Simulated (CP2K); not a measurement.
# C2H2Te (SMILES C1=C[Te]1): PM6

Aim: the energy difference between two shapes of C2H2Te at PM6, from 2 runs. 

The results are computed with CP2K 2026.2.

3 further runs of the same task are left out: 2 that didn't finish, 1 set aside as unsound or not needed.

### Step 1. The structure to begin with

C2H2Te: 5 atoms, total charge 0, spin state singlet. As SMILES, `C1=C[Te]1`. The shape comes from GFN2-xTB, which is rough for such elements, and wasn't checked as a minimum.

Bond lengths: C1–C2 1.267 Å, C1–Te3 2.203 Å, C2–Te3 2.204 Å, C1–H4 1.059 Å, C2–H5 1.059 Å. Angles: C1–C2–Te3 73.3°, C2–C1–Te3 73.3°, C1–Te3–C2 33.4°, C1–C2–H5 150.4°, Te3–C2–H5 136.3°, C2–C1–H4 150.2°, Te3–C1–H4 136.5°.

### Step 2. Energy and forces at PM6

File molecule.xyz:

```xyz
5

C     -0.541790    -0.319460    -0.226030
C      0.312390     0.590030    -0.006680
Te     1.023060    -1.213500     1.041100
H     -1.445490    -0.642520    -0.674770
H      0.651830     1.585450    -0.133620
```

File qs.inp:

```
&FORCE_EVAL
 METHOD QUICKSTEP
 &DFT
  &QS
   METHOD PM6
   EPS_DEFAULT 1.0E-10
   &SE
    &COULOMB
     CUTOFF [angstrom] 50
     RC_RANGE [angstrom] 0
    &END COULOMB
    &EXCHANGE
     CUTOFF [angstrom] 50
     RC_RANGE [angstrom] 0
    &END EXCHANGE
   &END SE
  &END QS
  &POISSON
   PERIODIC NONE
   POISSON_SOLVER ANALYTIC
  &END POISSON
  &SCF
   SCF_GUESS ATOMIC
   EPS_SCF 1.0E-06
   MAX_SCF 150
   &DIAGONALIZATION
    ALGORITHM STANDARD
   &END DIAGONALIZATION
   &MIXING
    METHOD DIRECT_P_MIXING
    ALPHA 0.4
   &END MIXING
  &END SCF
  &PRINT
   &MOMENTS
    PERIODIC F
    REFERENCE COM
    MAX_MOMENT 1
   &END MOMENTS
   &MO ON
    ENERGIES T
    OCCUPATION_NUMBERS T
    NDIGITS 6
    &EACH
     QS_SCF 0
    &END EACH
    ADD_LAST NUMERIC
   &END MO
   &HIRSHFELD OFF
   &END HIRSHFELD
  &END PRINT
 &END DFT
 &SUBSYS
  &CELL
   ABC 10.5 10.8 9.7
   PERIODIC NONE
  &END CELL
  &TOPOLOGY
   COORD_FILE_NAME molecule.xyz
   COORD_FILE_FORMAT XYZ
   &CENTER_COORDINATES
   &END CENTER_COORDINATES
  &END TOPOLOGY
 &END SUBSYS
 &PRINT
  &FORCES ON
  &END FORCES
 &END PRINT
&END FORCE_EVAL

&GLOBAL
 PROJECT_NAME qs
 RUN_TYPE ENERGY_FORCE
 PRINT_LEVEL MEDIUM
&END GLOBAL
```

Run with:

```
$ OMP_NUM_THREADS=1 cp2k.psmp -i qs.inp -o qs.out
```

The program printed:

```text
CP2K| version string:                                       CP2K version 2026.2
[...]
 GLOBAL| Method name                                                        CP2K
[...]
 GLOBAL| Run type                                                   ENERGY_FORCE
[...]
                             - Atoms:                                          5
[...]
                             - Spherical basis functions:                     14
[...]
 Number of electrons:                                                         16
[...]
     1 P_Mix/Diag. 0.40E+00    0.0     0.76930534       -16.6678497093 -1.67E+01
[...]
    17 DIIS/Diag.  0.74E-07    0.0     0.00000040       -21.0022315637 -7.51E-12
  *** SCF run converged in    17 steps ***
  Core-core repulsion energy [eV]:                            600.67405725716799
  Core Hamiltonian energy [eV]:                              -867.87748623350205
  Two-electron integral energy [eV]:                         -608.59271189461720
  Electronic energy [eV]:                                   -1172.17384218081088
  Total energy [eV]:                                         -571.49978492364266
  Atomic reference energy [eV]:                               574.90481787059355
  Heat of formation [kcal/mol]:                                78.52193136362902
[...]
 SE_DIPOLE| Moment [Debye]          0.71988190      -0.85948002       0.73489696
 SE_DIPOLE| Derivative [a.u.]       0.00000000       0.00000000       0.00000000
 ENERGY| Total FORCE_EVAL ( QS ) energy [hartree]            -21.002231563682429
 FORCES| Atomic forces [hartree/bohr]
 FORCES|   Atom     x               y               z               |f|
 FORCES|      1 -3.80740781E-02 -3.73185673E-02 -1.09162246E-02   5.44194345E-02
 FORCES|      2  3.55351026E-02  4.05904977E-02  8.21643832E-03   5.45696058E-02
 FORCES|      3  9.91273282E-03 -1.18548843E-02  1.01262202E-02   1.84754131E-02
 FORCES|      4 -2.90318892E-03  5.00015845E-03 -3.45441679E-03   6.73521238E-03
 FORCES|      5 -4.47056839E-03  3.58279547E-03 -3.97201712E-03   6.97132162E-03
 FORCES| Sum     3.88578059E-16  1.66533454E-16 -9.71445147E-17
 FORCES| Total atomic force                                       4.33778003E-16
[...]
```

It took 1 s on 1 thread of Intel Xeon 6975P-C (Granite Rapids), shared host; peak memory 0.18 GiB.

### Step 3. The distorted shape

File molecule.xyz:

```xyz
5

C     -0.532582    -0.313385    -0.223168
C      0.320560     0.605650    -0.045834
Te     1.007032    -1.216342     1.051088
H     -1.472032    -0.660309    -0.648505
H      0.658895     1.563090    -0.126355
```

File molecule.inp:

```
&GLOBAL
   PROJECT molecule
   RUN_TYPE ENERGY_FORCE
   PRINT_LEVEL MEDIUM
&END GLOBAL

&FORCE_EVAL
   METHOD QS
   &DFT
      &QS
         METHOD PM6
         EPS_DEFAULT 1.0E-10
         &SE
            &COULOMB
               CUTOFF [angstrom] 50
               RC_RANGE [angstrom] 0
            &END COULOMB
            &EXCHANGE
               CUTOFF [angstrom] 50
               RC_RANGE [angstrom] 0
            &END EXCHANGE
         &END SE
      &END QS
      &POISSON
         PERIODIC NONE
         POISSON_SOLVER ANALYTIC
      &END POISSON
      &SCF
         SCF_GUESS ATOMIC
         EPS_SCF 1.0E-06
         MAX_SCF 150
         &DIAGONALIZATION
            ALGORITHM STANDARD
         &END DIAGONALIZATION
         &MIXING
            METHOD DIRECT_P_MIXING
            ALPHA 0.4
         &END MIXING
      &END SCF
      &PRINT
         &MOMENTS
            PERIODIC F
            REFERENCE COM
            MAX_MOMENT 1
         &END MOMENTS
         &MO ON
            ENERGIES T
            OCCUPATION_NUMBERS T
            NDIGITS 6
            &EACH
               QS_SCF 0
            &END EACH
            ADD_LAST NUMERIC
         &END MO
         &HIRSHFELD OFF
         &END HIRSHFELD
      &END PRINT
   &END DFT
   &SUBSYS
      &CELL
         ABC 10.5 10.8 9.7
         PERIODIC NONE
      &END CELL
      &TOPOLOGY
         COORD_FILE_NAME molecule.xyz
         COORD_FILE_FORMAT XYZ
         &CENTER_COORDINATES
         &END CENTER_COORDINATES
      &END TOPOLOGY
   &END SUBSYS
   &PRINT
      &FORCES ON
      &END FORCES
   &END PRINT
&END FORCE_EVAL
```

Run with:

```
$ OMP_NUM_THREADS=1 cp2k.psmp -i molecule.inp > molecule.out 2>&1
```

The program printed:

```text
CP2K| version string:                                       CP2K version 2026.2
[...]
 GLOBAL| Method name                                                        CP2K
[...]
 GLOBAL| Run type                                                   ENERGY_FORCE
[...]
                             - Atoms:                                          5
[...]
                             - Spherical basis functions:                     14
[...]
 Number of electrons:                                                         16
[...]
     1 P_Mix/Diag. 0.40E+00    0.0     0.78102632       -16.6644905428 -1.67E+01
[...]
    18 DIIS/Diag.  0.22E-06    0.0     0.00000096       -21.0003168236 -8.09E-12
  *** SCF run converged in    18 steps ***
  Core-core repulsion energy [eV]:                            600.31656979322281
  Core Hamiltonian energy [eV]:                              -868.06901032274243
  Two-electron integral energy [eV]:                         -607.39048333567189
  Electronic energy [eV]:                                   -1171.76425199057849
  Total energy [eV]:                                         -571.44768219735556
  Atomic reference energy [eV]:                               574.90481787059355
  Heat of formation [kcal/mol]:                                79.72344887054206
[...]
 SE_DIPOLE| Moment [Debye]          0.82765437      -0.82215675       0.72277634
 SE_DIPOLE| Derivative [a.u.]       0.00000000       0.00000000       0.00000000
 ENERGY| Total FORCE_EVAL ( QS ) energy [hartree]            -21.000316823641157
 FORCES| Atomic forces [hartree/bohr]
 FORCES|   Atom     x               y               z               |f|
 FORCES|      1 -4.90793309E-02 -3.97073071E-02 -1.47584499E-02   6.48325751E-02
 FORCES|      2  2.62552407E-02  1.78307712E-02  1.31300775E-02   3.43463681E-02
 FORCES|      3  1.08960888E-02 -1.06741095E-02  9.37606914E-03   1.79045256E-02
 FORCES|      4  9.04082563E-03  9.84988910E-03  6.71774924E-04   1.33868639E-02
 FORCES|      5  2.88717576E-03  2.27007563E-02 -8.41947168E-03   2.43833473E-02
 FORCES| Sum    -5.82867088E-16 -4.99600361E-16  2.98372438E-16
 FORCES| Total atomic force                                       8.23626538E-16
[...]
```

Run time: 0.89 s. Hardware: 1 thread of Intel Xeon 6975P-C (Granite Rapids), shared host; peak memory 0.19 GiB.

### Step 4. Summary of results

Level: PM6.

| quantity | value |
| --- | --- |
| first shape: total energy | -21.00223 Eh |
| first shape: dipole moment | 1.34 D |
| first shape: HOMO energy | -8.07 eV |
| first shape: heat of formation at this unrelaxed shape | 78.5 kcal/mol |
| first shape: largest force on an atom | 2.806 eV/Å |
| distorted shape: total energy | -21.00032 Eh |
| distorted shape: dipole moment | 1.37 D |
| distorted shape: HOMO energy | -8.07 eV |
| distorted shape: heat of formation at this unrelaxed shape | 79.7 kcal/mol |
| distorted shape: largest force on an atom | 3.334 eV/Å |
| energy change with the atoms displaced | 0.052 eV |

With the atoms displaced the energy rises by 0.05 eV (1.2 kcal/mol). The first shape isn't relaxed at this level, so the change isn't measured from a minimum. The largest force (first shape) is 2.81 eV/Å: the shape isn't a stationary point for this species at this level.
